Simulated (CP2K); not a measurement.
# B3LYP/6-31G(d) (spherical functions) run of GeSiH6 (SMILES [SiH3][GeH3])

Aim: the energy change on altering one bond length of GeSiH6 at B3LYP/6-31G* (spherical functions), from 2 runs. 

The results are computed with CP2K 2026.2.

3 further runs of the same task are left out: 3 set aside as unsound or not needed.

## Step 1: The molecule

The species is GeSiH6 (8 atoms), meant as a singlet with charge 0. SMILES: `[SiH3][GeH3]`. Geometry: relaxed at PBE0-D4/def2-TZVP.

Bond lengths: Si1–Ge2 2.378 Å, Si1–H3 1.487 Å, Si1–H4 1.487 Å, Si1–H5 1.487 Å, Ge2–H6 1.538 Å, Ge2–H7 1.538 Å, Ge2–H8 1.538 Å. Some angles: Si1–Ge2–H6 110.6°, Si1–Ge2–H7 110.6°, Si1–Ge2–H8 110.6°, Ge2–Si1–H3 110.1°, Ge2–Si1–H4 110.1°, Ge2–Si1–H5 110.1°, H6–Ge2–H7 108.3°, H6–Ge2–H8 108.3°, H7–Ge2–H8 108.3°, H3–Si1–H4 108.8°.

## Step 2: A single-point energy at B3LYP/6-31G(d) (spherical functions)

Contents of mol.inp:

```
&FORCE_EVAL
  METHOD QS
  &DFT
    BASIS_SET_FILE_NAME ./6_31gs.basis
    POTENTIAL_FILE_NAME POTENTIAL
    &QS
      METHOD GAPW
      EPS_DEFAULT 1.0E-10
    &END QS
    &MGRID
      CUTOFF 280
      REL_CUTOFF 50
      NGRIDS 4
    &END MGRID
    &POISSON
      PERIODIC NONE
      POISSON_SOLVER MULTIPOLE
    &END POISSON
    &SCF
      SCF_GUESS ATOMIC
      EPS_SCF 1.0E-06
      MAX_SCF 50
      &OT
        MINIMIZER DIIS
        PRECONDITIONER FULL_ALL
      &END OT
      &OUTER_SCF
        EPS_SCF 1.0E-06
        MAX_SCF 10
      &END OUTER_SCF
    &END SCF
    &XC
      &XC_FUNCTIONAL
        &HYB_GGA_XC_B3LYP
        &END HYB_GGA_XC_B3LYP
      &END XC_FUNCTIONAL
      # exact exchange
      &HF
        FRACTION 0.2
        &SCREENING
          EPS_SCHWARZ 1.0E-10
        &END SCREENING
        &MEMORY
          MAX_MEMORY 1050
        &END MEMORY
      &END HF
    &END XC
    # extra output
    &PRINT
      &MOMENTS
        PERIODIC F
        REFERENCE COM
        MAX_MOMENT 1
      &END MOMENTS
      &MO_CUBES
        NLUMO 1
        NHOMO -1
        WRITE_CUBE F
      &END MO_CUBES
      &LOWDIN ON
      &END LOWDIN
      &HIRSHFELD OFF
      &END HIRSHFELD
    &END PRINT
  &END DFT
  &SUBSYS
    # box in angstrom
    &CELL
      ABC 10.8 10.1 11
      PERIODIC NONE
    &END CELL
    &COORD
      Si    -0.516700     0.386500    -1.010200
      Ge     0.529700    -0.393800     0.977400
      H     -1.894900     0.857200    -0.710900
      H     -0.590800    -0.708400    -2.013300
      H      0.260800     1.514500    -1.587400
      H      0.619100     0.733600     2.019400
      H      1.954300    -0.890500     0.679100
      H     -0.269300    -1.556200     1.590100
    &END COORD
    &TOPOLOGY
      &CENTER_COORDINATES
      &END CENTER_COORDINATES
    &END TOPOLOGY
    &KIND Si
      BASIS_SET 6-31Gs
      POTENTIAL ALL
      LEBEDEV_GRID 194
      RADIAL_GRID 100
    &END KIND
    &KIND Ge
      BASIS_SET 6-31Gs
      POTENTIAL ALL
      LEBEDEV_GRID 194
      RADIAL_GRID 100
    &END KIND
    &KIND H
      BASIS_SET 6-31Gs
      POTENTIAL ALL
      LEBEDEV_GRID 194
      RADIAL_GRID 100
    &END KIND
  &END SUBSYS
&END FORCE_EVAL

&GLOBAL
  PROJECT mol
  RUN_TYPE ENERGY
  PRINT_LEVEL MEDIUM
&END GLOBAL
```

Launch:

```sh
$ OMP_NUM_THREADS=1 cp2k.psmp -i mol.inp -o mol.out
```

The log of the run:

```text
CP2K| version string:                                       CP2K version 2026.2
[...]
 GLOBAL| Method name                                                        CP2K
[...]
 GLOBAL| Run type                                                         ENERGY
[...]
 DFT| Spin restricted Kohn-Sham (RKS) calculation                            RKS
 DFT| Multiplicity                                                             1
[...]
 DFT| Charge                                                                   0
[...]
 FUNCTIONAL| HYB_GGA_XC_B3LYP:
[...]
 QS| Method:                                                                GAPW
[...]
 QS| Density cutoff [a.u.]:                                                140.0
[...]
 QS| Relative density cutoff [a.u.]:                                        25.0
[...]
                             - Atoms:                                          8
[...]
                             - Spherical basis functions:                     62
[...]
 Number of electrons:                                                         52
[...]
     1 OT DIIS     0.15E+00    7.5     0.50550688     -2320.9850792368 -2.32E+03
[...]
     5 OT DIIS     0.15E+00    2.0     0.00000033     -2369.8526456857 -2.81E-09
  *** SCF run converged in     5 steps ***
[...]
  Overlap energy of the core charge distribution:               0.00001495362850
  Self energy of the core charge distribution:               -669.05855984322397
  Core Hamiltonian energy:                                  -1862.62090148516018
  Hartree energy:                                             160.30820837025738
  Exchange-correlation energy:                                -17.66097554846227
  Hartree-Fock Exchange energy:                               -19.96020254368606
[...]
                     Mulliken Population Analysis
 #  Atom  Element  Kind  Atomic population                           Net charge
       1     Si       1         13.760081                              0.239919
       2     Ge       2         32.184623                             -0.184623
       3     H        3          1.057731                             -0.057731
       4     H        3          1.057905                             -0.057905
       5     H        3          1.057757                             -0.057757
       6     H        3          0.960758                              0.039242
       7     H        3          0.960487                              0.039513
       8     H        3          0.960658                              0.039342
 # Total charge                             52.000000                  0.000000
[...]
  Dipole moment [Debye]
    X= -0.4229526E-01 Y=  0.3156060E-01 Z= -0.8255731E-01  Total=      0.0979830
[...]
 HOMO - LUMO gap [eV] :    8.428704
 ENERGY| Total FORCE_EVAL ( QS ) energy [hartree]          -2369.852645685745301
[...]
```

Wall time 2 min (1 thread of Arm Neoverse V1, shared host); peak memory 0.72 GiB.

## Step 3: The distorted shape, same level

Contents of calc.inp:

```
&force_eval
   method QUICKSTEP
   &dft
      basis_set_file_name ./6_31gs.basis
      potential_file_name POTENTIAL
      &qs
         method GAPW
         eps_default 1.0E-10
      &end
      &mgrid
         cutoff 280
         rel_cutoff 50
         ngrids 4
      &end
      # cluster boundary conditions
      &poisson
         periodic NONE
         poisson_solver MULTIPOLE
      &end
      &scf
         scf_guess ATOMIC
         eps_scf 1.0E-07
         max_scf 150
         added_mos 3
         &diagonalization
            algorithm STANDARD
         &end
         &mixing
            method DIRECT_P_MIXING
            alpha 0.4
         &end
      &end
      # functional
      &xc
         &xc_functional
            &hyb_gga_xc_b3lyp
            &end
         &end
         &hf
            fraction 0.2
            &screening
               eps_schwarz 1.0E-10
            &end
            &memory
               max_memory 1050
            &end
         &end
      &end
      # extra output
      &print
         &moments
            periodic F
            reference COM
            max_moment 1
         &end
         &mo ON
            energies T
            occupation_numbers T
            ndigits 6
            &each
               qs_scf 0
            &end
            add_last NUMERIC
         &end
         &lowdin ON
         &end
         &hirshfeld OFF
         &end
         &mo_molden ON
            ndigits 8
         &end
      &end
   &end
   &subsys
      # box in angstrom
      &cell
         abc 10.8 10.6 11
         periodic NONE
      &end
      &coord
         Si    -0.905431    -0.177473    -0.721614
         Ge     0.140969    -0.957773     1.265986
         H     -2.283631     0.293227    -0.422314
         H     -0.979531    -1.272373    -1.724714
         H      0.260800     1.514500    -1.587400
         H      0.230369     0.169627     2.307986
         H      1.565569    -1.454473     0.967686
         H     -0.658031    -2.120173     1.878686
      &end
      &topology
         &center_coordinates
         &end
      &end
      &kind Si
         basis_set 6-31Gs
         potential ALL
         lebedev_grid 194
         radial_grid 100
      &end
      &kind Ge
         basis_set 6-31Gs
         potential ALL
         lebedev_grid 194
         radial_grid 100
      &end
      &kind H
         basis_set 6-31Gs
         potential ALL
         lebedev_grid 194
         radial_grid 100
      &end
   &end
&end

&global
   project calc
   run_type ENERGY
   print_level MEDIUM
&end
```

Launch:

```sh
$ OMP_NUM_THREADS=1 cp2k.psmp -i calc.inp > calc.out 2>&1
```

The log of the run, cut to the lines that bear on the results:

```text
CP2K| version string:                                       CP2K version 2026.2
[...]
 GLOBAL| Method name                                                        CP2K
[...]
 GLOBAL| Run type                                                         ENERGY
[...]
 DFT| Spin restricted Kohn-Sham (RKS) calculation                            RKS
 DFT| Multiplicity                                                             1
[...]
 DFT| Charge                                                                   0
[...]
 FUNCTIONAL| HYB_GGA_XC_B3LYP:
[...]
 QS| Method:                                                                GAPW
[...]
 QS| Density cutoff [a.u.]:                                                140.0
[...]
 QS| Relative density cutoff [a.u.]:                                        25.0
[...]
                             - Atoms:                                          8
[...]
                             - Spherical basis functions:                     62
[...]
 Number of electrons:                                                         52
[...]
     1 P_Mix/Diag. 0.40E+00    7.4     0.55418696     -2369.8137440905 -2.37E+03
[...]
    14 DIIS/Diag.  0.72E-07    2.0     0.00000003     -2369.7817580762  1.82E-12
  *** SCF run converged in    14 steps ***
[...]
  Overlap energy of the core charge distribution:               0.00001492295849
  Self energy of the core charge distribution:               -669.05855984322397
  Core Hamiltonian energy:                                  -1862.83107717954181
  Hartree energy:                                             160.52853314184665
  Exchange-correlation energy:                                -17.57683225560637
  Hartree-Fock Exchange energy:                               -19.93284890759104
[...]
                     Mulliken Population Analysis
 #  Atom  Element  Kind  Atomic population                           Net charge
       1     Si       1         13.786804                              0.213196
       2     Ge       2         32.157837                             -0.157837
       3     H        3          1.046406                             -0.046406
       4     H        3          1.046719                             -0.046719
[...]
  Dipole moment [Debye]
    X= -0.5312348E+00 Y= -0.9322833E+00 Z=  0.5899791E+00  Total=      1.2245154
 ENERGY| Total FORCE_EVAL ( QS ) energy [hartree]          -2369.781758076153437
[...]
```

Wall time 35 s (1 thread of Arm Neoverse V1, shared host); peak memory 0.74 GiB.

## Step 4: Outcome

Level: B3LYP/6-31G* (spherical functions).

```
                                                          quantity           value
                                         first shape: total energy  -2369.85265 Eh
                                        first shape: dipole moment          0.10 D
                                          first shape: HOMO energy        -7.99 eV
                                          first shape: LUMO energy         0.44 eV
                                        first shape: HOMO–LUMO gap         8.43 eV
                                     distorted shape: total energy  -2369.78176 Eh
                                    distorted shape: dipole moment          1.22 D
                                      distorted shape: HOMO energy        -7.58 eV
                                      distorted shape: LUMO energy        -1.68 eV
                                    distorted shape: HOMO–LUMO gap         5.90 eV
energy change with the Si1–H5 bond stretched from 1.487 to 2.230 Å        1.929 eV
```

In words: With the Si1–H5 bond stretched from 1.487 to 2.230 Å the energy rises by 1.93 eV (186 kJ/mol). The first shape isn't relaxed at this level, so the change isn't measured from a minimum.
